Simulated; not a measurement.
# AlV4S8: the cost of one run

Computed with an electronic-structure code (DFT PBE, scalar-relativistic, plane waves, PAW, unless a step's input says otherwise).

### Step 1. Starting point

It takes space group F-43m (No. 216, cubic). The conventional cell has a = 9.716 Å, b = 9.716 Å, c = 9.716 Å, α = 90.00°, β = 90.00°, γ = 90.00°. Al (site symmetry -43m) is surrounded by 4 S at 2.28 Å. Around V (site symmetry 3m) lie 6 S at 2.30 to 2.55 Å. S (site symmetry 3m) has 3 V at 2.30 Å as nearest neighbours. S (site symmetry 3m) is surrounded by 1 Al at 2.28 Å and 3 V at 2.55 Å.

Structure file:

```xyz
13
Lattice="0.0000 4.8581 4.8581 4.8581 0.0000 4.8581 4.8581 4.8581 0.0000" Properties=species:S:1:pos:R:3 pbc="T T T"
Al    0.0000    0.0000    0.0000
V     3.8284    3.8284    3.8284
V     3.8284    5.8877    5.8877
V     5.8877    5.8877    3.8284
V     5.8877    3.8284    5.8877
S     6.1091    6.1091    6.1091
S     6.1091    3.6070    3.6070
S     3.6070    3.6070    6.1091
S     3.6070    6.1091    3.6070
S     1.3153    1.3153    1.3153
S     1.3153    3.5428    3.5428
S     3.5428    3.5428    1.3153
S     3.5428    1.3153    3.5428
```

This cell comes from an earlier session at PBE: 17.639 Å³/atom at 0.03 GPa, on a 6×6×6 mesh.

### Step 2. Ferrimagnetic, in the cell as typed

Input file input.yaml:

```yaml
crystal:
  lattice:
    - [0.0, 4.8580763276, 4.8580763276]
    - [4.8580763276, 0.0, 4.8580763276]
    - [4.8580763276, 4.8580763276, 0.0]
  atoms:
    - { symbol: Al, position: [0.0, 0.0, 0.0] }
    - { symbol: V, position: [0.3940287297, 0.3940287297, 0.3940287297], spin: 2.0 }
    - { symbol: V, position: [0.817913811, 0.3940287297, 0.3940287297], spin: 2.0 }
    - { symbol: V, position: [0.3940287297, 0.3940287297, 0.817913811], spin: 2.0 }
    - { symbol: V, position: [0.3940287297, 0.817913811, 0.3940287297], spin: -2.0 }
    - { symbol: S, position: [0.6287603118, 0.6287603118, 0.6287603118] }
    - { symbol: S, position: [0.1137190647, 0.6287603118, 0.6287603118] }
    - { symbol: S, position: [0.6287603118, 0.6287603118, 0.1137190647] }
    - { symbol: S, position: [0.6287603118, 0.1137190647, 0.6287603118] }
    - { symbol: S, position: [0.1353742693, 0.1353742693, 0.1353742693] }
    - { symbol: S, position: [0.593877192, 0.1353742693, 0.1353742693] }
    - { symbol: S, position: [0.1353742693, 0.1353742693, 0.593877192] }
    - { symbol: S, position: [0.1353742693, 0.593877192, 0.1353742693] }
basis:
  ecutwfc: 420
  ecutrho_ratio: 4
kpoints:
  mp_grid: { grid: [6, 6, 6] }
hamiltonian:
  xc: pbe
scf:
  occupations: { method: gaussian, width: 0.05 }
  lower_state_search: "off"
output:
  forces: true
  stress: true
  eigenvalues: true
  populations: true
magnetization:
  spin_polarized: true
```

The run is started by

```sh
$ dft run input.yaml --threads 8 --pin off --max-ram 22528MiB --backend cpu --events-out ev --progress --plain --runs-dir out
```

Q: Estimate wall time and peak memory on 8 threads of Arm Neoverse V1, shared host.

About 28 s, with a peak of 1.4 GiB.
